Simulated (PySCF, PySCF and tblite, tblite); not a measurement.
# aminodiethylborane (C4H12BN): conformers and averaged spectra

Aim: find the conformers of aminodiethylborane (C4H12BN) (`CCB(N)CC`), weigh them, and average their properties.

Computed with tblite 0.8.0 (tight binding) and PySCF 2.14.0 (DFT, with response routines of our own); each step states its level. Atoms count from 0 throughout.

### 1 The starting structure

18 atoms, charge 0, multiplicity 1; geometry from: UFF geometry.

Bonds of the start (Å): B2–C4 1.59, B2–N3 1.39, C0–C1 1.54, C0–H6 1.10, C0–H7 1.10, C0–H8 1.09, C1–B2 1.60, C1–H10 1.11, C1–H9 1.11, C4–C5 1.53, C4–H13 1.09, C4–H14 1.09, C5–H15 1.09, C5–H16 1.09, C5–H17 1.09, N3–H11 1.01, N3–H12 1.01.

### 2 GFN2-xTB relaxation, conformer 1

What the job is given:

```
{"job": {"xc": "GFN2-xTB", "basis": "xTB", "kind": "relax"}, "charge": 0, "multiplicity": 1}
C      2.186500    -0.970700     0.345900
C      1.625700     0.461200     0.372000
B      0.036100     0.591700     0.232900
N     -0.519100     1.857200     0.348300
C     -0.891200    -0.677100    -0.034600
C     -2.390900    -0.400600    -0.160900
H      1.934100    -1.474900    -0.600500
H      1.773700    -1.568900     1.173800
H      3.273600    -0.954900     0.445400
H      2.105400     1.041400    -0.443400
H      1.952000     0.950300     1.313200
H      0.022300     2.688600     0.518000
H     -1.504800     2.044500     0.271600
H     -0.555900    -1.181700    -0.946600
H     -0.742200    -1.405600     0.769000
H     -2.590200     0.277600    -0.991000
H     -2.940800    -1.323600    -0.342200
H     -2.779600     0.046900     0.754200
```

Launch:

```bash
> OMP_NUM_THREADS=1 python ens_run.py task.json out
```

One launch serves the whole session.

Log:

```text
step      E/eV     max force
  0    -513.05541    0.479
  1    -513.06585    0.238
  2    -513.07093    0.199
  3    -513.07190    0.104
  4    -513.07228    0.042
  5    -513.07243    0.028
  6    -513.07255    0.033
  7    -513.07261    0.021
  8    -513.07264    0.015
  9    -513.07266    0.008
 10    -513.07266    0.006
 11    -513.07267    0.005
 12    -513.07267    0.004
 13    -513.07267    0.005
 14    -513.07267    0.005
 15    -513.07268    0.006
 16    -513.07268    0.007
 17    -513.07269    0.006
 18    -513.07269    0.005
 19    -513.07269    0.004
 20    -513.07270    0.004
 21    -513.07270    0.005
 22    -513.07271    0.005
 23    -513.07271    0.003
```

Run time: 0.11 s. Hardware: 1 thread of INTEL XEON PLATINUM 8581C at 2.10GHz, shared host.

Gain 0.017 eV; displacement 0.01 Å root mean square.

GFN2-xTB relaxation, conformer 2:

What the job is given:

```
{"job": {"xc": "GFN2-xTB", "basis": "xTB", "kind": "relax"}, "charge": 0, "multiplicity": 1}
C      1.918000     0.910900    -0.369200
C      1.145100    -0.378500    -0.638500
B     -0.006800    -0.606300     0.451000
N      0.321900    -0.876900     1.900000
C     -1.548600    -0.568100    -0.002300
C     -1.956000     0.819400    -0.504400
H      1.221200     1.787600    -0.422600
H      2.701800     1.046900    -1.137500
H      2.404500     0.886300     0.629600
H      1.846900    -1.244000    -0.578300
H      0.708900    -0.349000    -1.650300
H      1.358100    -0.932300     2.006400
H     -0.044600    -1.838100     2.137500
H     -1.698200    -1.311100    -0.822100
H     -2.194600    -0.837100     0.853200
H     -1.802900     1.577400     0.310900
H     -1.356800     1.111100    -1.392900
H     -3.026600     0.808100    -0.782200
```

Log:

```text
step      E/eV     max force
  0    -512.24074    2.906
  1    -512.48027    2.006
  2    -512.63153    1.288
  3    -512.68591    0.967
  4    -512.76572    0.827
  5    -512.79731    0.666
  6    -512.87443    0.879
  7    -512.90693    0.525
  8    -512.92204    0.433
  9    -512.94066    0.513
 10    -512.96361    0.460
 11    -512.98404    0.346
 12    -513.00120    0.448
 13    -513.01360    0.518
 14    -513.02534    0.651
 15    -513.03205    0.505
 16    -513.03704    0.182
 17    -513.03923    0.160
 18    -513.04220    0.137
 19    -513.04398    0.130
 20    -513.04587    0.094
 21    -513.04686    0.071
 22    -513.04766    0.078
 23    -513.04848    0.080
 24    -513.04932    0.068
 25    -513.04994    0.057
 26    -513.05036    0.046
 27    -513.05078    0.056
 28    -513.05129    0.061
 29    -513.05177    0.045
 30    -513.05209    0.033
 31    -513.05209    0.033
 32    -513.05220    0.028
 33    -513.05250    0.025
 34    -513.05259    0.026
 35    -513.05277    0.023
 36    -513.05285    0.024
 37    -513.05295    0.024
 38    -513.05303    0.022
 39    -513.05311    0.023
 40    -513.05318    0.019
 41    -513.05325    0.023
 42    -513.05335    0.026
 43    -513.05345    0.024
 44    -513.05356    0.026
 45    -513.05364    0.022
 46    -513.05373    0.027
 47    -513.05383    0.027
 48    -513.05391    0.020
 49    -513.05396    0.015
 50    -513.05398    0.011
 51    -513.05401    0.013
 52    -513.05403    0.009
 53    -513.05404    0.007
 54    -513.05405    0.008
 55    -513.05406    0.011
 56    -513.05407    0.009
 57    -513.05409    0.011
 58    -513.05410    0.010
 59    -513.05412    0.013
 60    -513.05413    0.016
 61    -513.05416    0.012
 62    -513.05417    0.010
 63    -513.05418    0.007
 64    -513.05419    0.010
 65    -513.05420    0.011
 66    -513.05421    0.008
 67    -513.05422    0.009
 68    -513.05423    0.010
 69    -513.05424    0.013
 70    -513.05426    0.011
 71    -513.05427    0.010
 72    -513.05427    0.009
 73    -513.05428    0.008
 74    -513.05429    0.011
 75    -513.05430    0.009
 76    -513.05431    0.007
 77    -513.05431    0.008
 78    -513.05432    0.008
 79    -513.05433    0.008
 80    -513.05433    0.006
 81    -513.05434    0.005
 82    -513.05434    0.005
 83    -513.05434    0.006
 84    -513.05435    0.006
 85    -513.05435    0.007
 86    -513.05436    0.008
 87    -513.05437    0.009
 88    -513.05438    0.011
 89    -513.05439    0.010
 90    -513.05441    0.008
 91    -513.05442    0.007
 92    -513.05442    0.007
 93    -513.05443    0.007
 94    -513.05444    0.006
 95    -513.05444    0.006
 96    -513.05445    0.007
 97    -513.05446    0.010
 98    -513.05448    0.010
 99    -513.05450    0.009
100    -513.05452    0.010
101    -513.05453    0.010
102    -513.05455    0.013
103    -513.05458    0.012
104    -513.05460    0.010
105    -513.05461    0.008
106    -513.05462    0.006
107    -513.05462    0.004
108    -513.05462    0.005
109    -513.05463    0.005
110    -513.05463    0.005
111    -513.05463    0.005
112    -513.05464    0.006
113    -513.05465    0.008
114    -513.05466    0.007
115    -513.05468    0.007
116    -513.05468    0.007
117    -513.05469    0.007
118    -513.05470    0.007
119    -513.05471    0.006
120    -513.05472    0.005
121    -513.05472    0.004
```

Wall time 0.44 s (1 thread of INTEL XEON PLATINUM 8581C at 2.10GHz, shared host).

Relaxing gained 0.814 eV and moved the atoms by 0.20 Å on average (rms).

### 3 GFN2-xTB relaxation, conformer 3

What the job is given:

```
{"job": {"xc": "GFN2-xTB", "basis": "xTB", "kind": "relax"}, "charge": 0, "multiplicity": 1}
C      2.231200    -0.338500    -0.409800
C      0.980500    -0.808400     0.334300
B     -0.030400     0.393700     0.594300
N      0.405800     1.549300     1.483100
C     -1.509100     0.464600    -0.056600
C     -1.859600    -0.707600    -0.978300
H      2.915500    -1.187200    -0.565700
H      2.762300     0.453100     0.174700
H      1.943100     0.066700    -1.402700
H      1.287100    -1.221200     1.335200
H      0.513100    -1.639100    -0.229500
H     -0.294500     1.615700     2.267300
H      0.341600     2.422200     0.940500
H     -2.250200     0.515800     0.754000
H     -1.582700     1.414800    -0.649400
H     -1.133300    -0.773900    -1.803500
H     -1.859500    -1.654400    -0.397900
H     -2.869800    -0.559400    -1.401700
```

Log:

```text
step      E/eV     max force
  0    -511.88304    1.422
  1    -511.99576    0.718
  2    -512.04154    0.397
  3    -512.05170    0.308
  4    -512.05586    0.092
  5    -512.05674    0.086
  6    -512.05849    0.123
  7    -512.05976    0.150
  8    -512.06112    0.105
  9    -512.06228    0.080
 10    -512.06369    0.082
 11    -512.06510    0.112
 12    -512.06611    0.084
 13    -512.06669    0.046
 14    -512.06717    0.057
 15    -512.06772    0.066
 16    -512.06826    0.067
 17    -512.06866    0.048
 18    -512.06897    0.047
 19    -512.06936    0.066
 20    -512.07005    0.094
 21    -512.07144    0.128
 22    -512.07491    0.228
 23    -512.06550    1.300
 24    -512.08228    0.291
 25    -512.09005    0.327
 26    -512.06081    0.679
 27    -512.06376    1.169
 28    -512.05904    0.324
 29    -512.06533    0.160
 30    -512.06338    0.463
 31    -512.06714    0.182
 32    -512.08341    0.707
 33    -512.02862    2.287
 34    -512.08354    0.786
 35    -512.08329    0.838
 36    -512.08400    0.704
 37    -512.08448    0.654
 38    -512.08673    0.526
 39    -512.09171    0.532
 40    -512.10355    1.459
 41    -512.10998    0.713
 42    -512.11909    0.809
 43    -512.10373    2.469
 44    -512.14909    1.034
 45    -512.16790    1.095
 46    -512.19945    2.808
 47    -512.26741    1.046
 48    -512.29301    1.102
 49    -512.34789    2.107
 50    -512.40844    1.060
 51    -512.47862    0.851
 52    -512.57278    1.059
 53    -512.61460    0.914
 54    -512.67398    0.773
 55    -512.75401    0.686
 56    -512.80834    0.541
 57    -512.81797    1.430
 58    -512.85200    0.706
 59    -512.86944    0.496
 60    -512.90912    0.415
 61    -512.93664    0.330
 62    -512.94623    0.352
 63    -512.95213    0.365
 64    -512.96065    0.348
 65    -512.96672    0.264
 66    -512.97065    0.206
 67    -512.97338    0.173
 68    -512.97712    0.158
 69    -512.98252    0.213
 70    -512.98956    0.233
 71    -512.99681    0.210
 72    -513.00247    0.136
 73    -513.00637    0.160
 74    -513.00925    0.126
 75    -513.01155    0.131
 76    -513.01427    0.129
 77    -513.01747    0.164
 78    -513.02060    0.162
 79    -513.02260    0.082
 80    -513.02361    0.075
 81    -513.02431    0.068
 82    -513.02499    0.066
 83    -513.02581    0.069
 84    -513.02686    0.085
 85    -513.02810    0.087
 86    -513.02940    0.079
 87    -513.03077    0.075
 88    -513.03222    0.095
 89    -513.03355    0.088
 90    -513.03433    0.063
 91    -513.03505    0.074
 92    -513.03566    0.070
 93    -513.03674    0.068
 94    -513.03773    0.060
 95    -513.03879    0.069
 96    -513.03936    0.049
 97    -513.03970    0.036
 98    -513.03970    0.036
 99    -513.03983    0.026
100    -513.04001    0.026
101    -513.04011    0.025
102    -513.04024    0.022
103    -513.04032    0.025
104    -513.04043    0.027
105    -513.04052    0.025
106    -513.04059    0.022
107    -513.04066    0.023
108    -513.04075    0.034
109    -513.04086    0.038
110    -513.04095    0.028
111    -513.04102    0.019
112    -513.04108    0.019
113    -513.04115    0.022
114    -513.04123    0.025
115    -513.04131    0.022
116    -513.04140    0.020
117    -513.04149    0.020
118    -513.04158    0.026
119    -513.04166    0.023
120    -513.04173    0.021
121    -513.04181    0.022
122    -513.04188    0.022
123    -513.04195    0.019
124    -513.04199    0.016
125    -513.04205    0.018
126    -513.04212    0.024
127    -513.04222    0.033
128    -513.04234    0.029
129    -513.04244    0.028
130    -513.04255    0.035
131    -513.04269    0.034
132    -513.04281    0.030
133    -513.04290    0.024
134    -513.04296    0.019
135    -513.04303    0.019
136    -513.04310    0.022
137    -513.04316    0.018
138    -513.04321    0.018
139    -513.04326    0.019
140    -513.04333    0.023
141    -513.04342    0.028
142    -513.04352    0.032
143    -513.04363    0.031
144    -513.04376    0.032
145    -513.04392    0.044
146    -513.04414    0.042
147    -513.04436    0.032
148    -513.04454    0.036
149    -513.04474    0.036
150    -513.04489    0.069
151    -513.04526    0.063
152    -513.04558    0.033
153    -513.04576    0.028
154    -513.04586    0.028
155    -513.04600    0.023
156    -513.04614    0.027
157    -513.04629    0.029
158    -513.04643    0.037
159    -513.04659    0.037
160    -513.04678    0.031
161    -513.04695    0.032
162    -513.04708    0.034
163    -513.04719    0.043
164    -513.04733    0.038
165    -513.04756    0.035
166    -513.04775    0.035
167    -513.04800    0.034
168    -513.04827    0.039
169    -513.04853    0.037
170    -513.04878    0.036
171    -513.04906    0.034
172    -513.04933    0.029
173    -513.04961    0.034
174    -513.04987    0.029
175    -513.05010    0.034
176    -513.05030    0.027
177    -513.05047    0.033
178    -513.05066    0.029
179    -513.05081    0.025
180    -513.05091    0.020
181    -513.05097    0.018
182    -513.05105    0.019
183    -513.05113    0.017
184    -513.05120    0.017
185    -513.05124    0.018
186    -513.05127    0.017
187    -513.05131    0.015
188    -513.05136    0.016
189    -513.05141    0.015
190    -513.05145    0.017
191    -513.05149    0.016
192    -513.05153    0.014
193    -513.05159    0.021
194    -513.05168    0.023
195    -513.05179    0.023
196    -513.05192    0.026
197    -513.05204    0.023
198    -513.05216    0.025
199    -513.05229    0.024
200    -513.05242    0.025
201    -513.05254    0.022
202    -513.05266    0.023
203    -513.05280    0.032
204    -513.05300    0.039
205    -513.05326    0.037
206    -513.05351    0.032
207    -513.05373    0.037
208    -513.05394    0.042
209    -513.05416    0.052
210    -513.05445    0.036
211    -513.05473    0.033
212    -513.05489    0.033
213    -513.05512    0.046
214    -513.05538    0.049
215    -513.05555    0.046
216    -513.05574    0.029
217    -513.05585    0.027
218    -513.05608    0.036
219    -513.05631    0.038
220    -513.05659    0.044
221    -513.05673    0.045
222    -513.05696    0.048
223    -513.05704    0.061
224    -513.05735    0.044
225    -513.05766    0.031
226    -513.05812    0.031
227    -513.05852    0.044
228    -513.05873    0.050
229    -513.05908    0.053
230    -513.05936    0.054
231    -513.05988    0.048
232    -513.06030    0.037
233    -513.06040    0.040
234    -513.06044    0.039
235    -513.06055    0.018
236    -513.06060    0.014
237    -513.06068    0.016
238    -513.06072    0.019
239    -513.06077    0.019
240    -513.06082    0.016
241    -513.06085    0.011
242    -513.06088    0.011
243    -513.06090    0.011
244    -513.06093    0.016
245    -513.06097    0.014
246    -513.06101    0.013
247    -513.06105    0.014
248    -513.06110    0.015
249    -513.06115    0.019
250    -513.06121    0.017
251    -513.06127    0.016
252    -513.06132    0.014
253    -513.06137    0.013
254    -513.06141    0.010
255    -513.06143    0.011
256    -513.06145    0.012
257    -513.06147    0.010
258    -513.06148    0.005
259    -513.06149    0.005
260    -513.06149    0.005
261    -513.06150    0.006
262    -513.06151    0.005
263    -513.06151    0.003
```

Run time: 1.2 s. Hardware: 1 thread of INTEL XEON PLATINUM 8581C at 2.10GHz, shared host.

The energy fell by 1.178 eV, and the atoms moved 0.86 Å (root mean square).

GFN2-xTB relaxation, conformer 4:

What the job is given:

```
{"job": {"xc": "GFN2-xTB", "basis": "xTB", "kind": "relax"}, "charge": 0, "multiplicity": 1}
C     -2.396500     0.258900    -0.170300
C     -1.086000    -0.388700    -0.559800
B      0.073200    -0.070600     0.526200
N     -0.054300    -0.561500     1.950400
C      1.331500     0.808800     0.110100
C      2.217100     0.070000    -0.894300
H     -2.287200     1.368100    -0.106900
H     -2.767300    -0.123900     0.807400
H     -3.160100     0.031900    -0.945500
H     -0.777300    -0.020400    -1.544700
H     -1.216000    -1.495700    -0.616000
H      0.761100    -1.198300     2.131900
H     -0.911800    -1.165700     2.042100
H      0.986500     1.764000    -0.347200
H      1.923300     1.055500     1.012900
H      3.102300     0.700000    -1.121800
H      2.581600    -0.883300    -0.452000
H      1.671100    -0.142800    -1.834100
```

Log:

```text
step      E/eV     max force
  0    -512.23856    2.941
  1    -512.48751    2.023
  2    -512.62994    1.133
  3    -512.68500    0.945
  4    -512.76912    0.825
  5    -512.80056    0.660
  6    -512.87244    0.801
  7    -512.90532    0.566
  8    -512.91968    0.411
  9    -512.93803    0.512
 10    -512.96058    0.471
 11    -512.98179    0.422
 12    -512.99774    0.299
 13    -513.00918    0.582
 14    -513.01987    0.338
 15    -513.02918    0.491
 16    -513.03450    0.156
 17    -513.03719    0.204
 18    -513.03876    0.178
 19    -513.04088    0.112
 20    -513.04212    0.077
 21    -513.04287    0.073
 22    -513.04331    0.070
 23    -513.04372    0.048
 24    -513.04419    0.050
 25    -513.04463    0.046
 26    -513.04499    0.049
 27    -513.04535    0.061
 28    -513.04579    0.059
 29    -513.04623    0.052
 30    -513.04654    0.038
 31    -513.04654    0.038
 32    -513.04664    0.029
 33    -513.04687    0.034
 34    -513.04697    0.030
 35    -513.04705    0.018
 36    -513.04711    0.026
 37    -513.04718    0.027
 38    -513.04724    0.018
 39    -513.04729    0.018
 40    -513.04733    0.018
 41    -513.04739    0.024
 42    -513.04747    0.025
 43    -513.04757    0.025
 44    -513.04767    0.023
 45    -513.04776    0.027
 46    -513.04785    0.029
 47    -513.04793    0.025
 48    -513.04801    0.023
 49    -513.04806    0.015
 50    -513.04809    0.011
 51    -513.04811    0.010
 52    -513.04813    0.010
 53    -513.04814    0.008
 54    -513.04816    0.011
 55    -513.04817    0.010
 56    -513.04818    0.010
 57    -513.04819    0.009
 58    -513.04821    0.009
 59    -513.04822    0.010
 60    -513.04824    0.008
 61    -513.04825    0.007
 62    -513.04825    0.006
 63    -513.04826    0.006
 64    -513.04827    0.006
 65    -513.04827    0.007
 66    -513.04828    0.008
 67    -513.04828    0.008
 68    -513.04829    0.008
 69    -513.04830    0.007
 70    -513.04831    0.008
 71    -513.04832    0.008
 72    -513.04833    0.007
 73    -513.04834    0.007
 74    -513.04835    0.009
 75    -513.04837    0.009
 76    -513.04838    0.008
 77    -513.04839    0.007
 78    -513.04840    0.008
 79    -513.04841    0.009
 80    -513.04842    0.009
 81    -513.04843    0.010
 82    -513.04844    0.010
 83    -513.04845    0.010
 84    -513.04847    0.012
 85    -513.04850    0.011
 86    -513.04852    0.013
 87    -513.04855    0.018
 88    -513.04860    0.026
 89    -513.04869    0.031
 90    -513.04881    0.030
 91    -513.04892    0.024
 92    -513.04902    0.023
 93    -513.04910    0.030
 94    -513.04919    0.027
 95    -513.04928    0.024
 96    -513.04937    0.021
 97    -513.04947    0.030
 98    -513.04961    0.030
 99    -513.04982    0.025
100    -513.04994    0.024
101    -513.05009    0.034
102    -513.04986    0.092
103    -513.05036    0.036
104    -513.05056    0.033
105    -513.04607    0.240
106    -513.05113    0.037
107    -513.05136    0.037
108    -513.04553    0.289
109    -513.05162    0.032
110    -513.05180    0.025
111    -513.05101    0.138
112    -513.05208    0.017
113    -513.05220    0.017
114    -513.05228    0.039
115    -513.05233    0.024
116    -513.05239    0.015
117    -513.05249    0.014
118    -513.05255    0.016
119    -513.05260    0.013
120    -513.05264    0.013
121    -513.05273    0.022
122    -513.05278    0.024
123    -513.05287    0.025
124    -513.05299    0.024
125    -513.05317    0.029
126    -513.05335    0.033
127    -513.05351    0.026
128    -513.05366    0.026
129    -513.05376    0.032
130    -513.05381    0.023
131    -513.05390    0.014
132    -513.05393    0.013
133    -513.05398    0.013
134    -513.05401    0.017
135    -513.05407    0.018
136    -513.05413    0.017
137    -513.05419    0.013
138    -513.05425    0.012
139    -513.05429    0.014
140    -513.05432    0.012
141    -513.05434    0.009
142    -513.05435    0.008
143    -513.05436    0.007
144    -513.05437    0.006
145    -513.05438    0.005
146    -513.05439    0.005
147    -513.05439    0.005
148    -513.05440    0.005
149    -513.05440    0.005
150    -513.05441    0.004
151    -513.05441    0.004
```

It took 0.67 s on 1 thread of INTEL XEON PLATINUM 8581C at 2.10GHz, shared host.

Gain 0.816 eV; displacement 0.41 Å root mean square.

(Continued in part 2 of 4.)

Hardware used for the timed runs behind this: one thread of Intel Xeon Platinum 8581C. The machines were shared with other jobs.
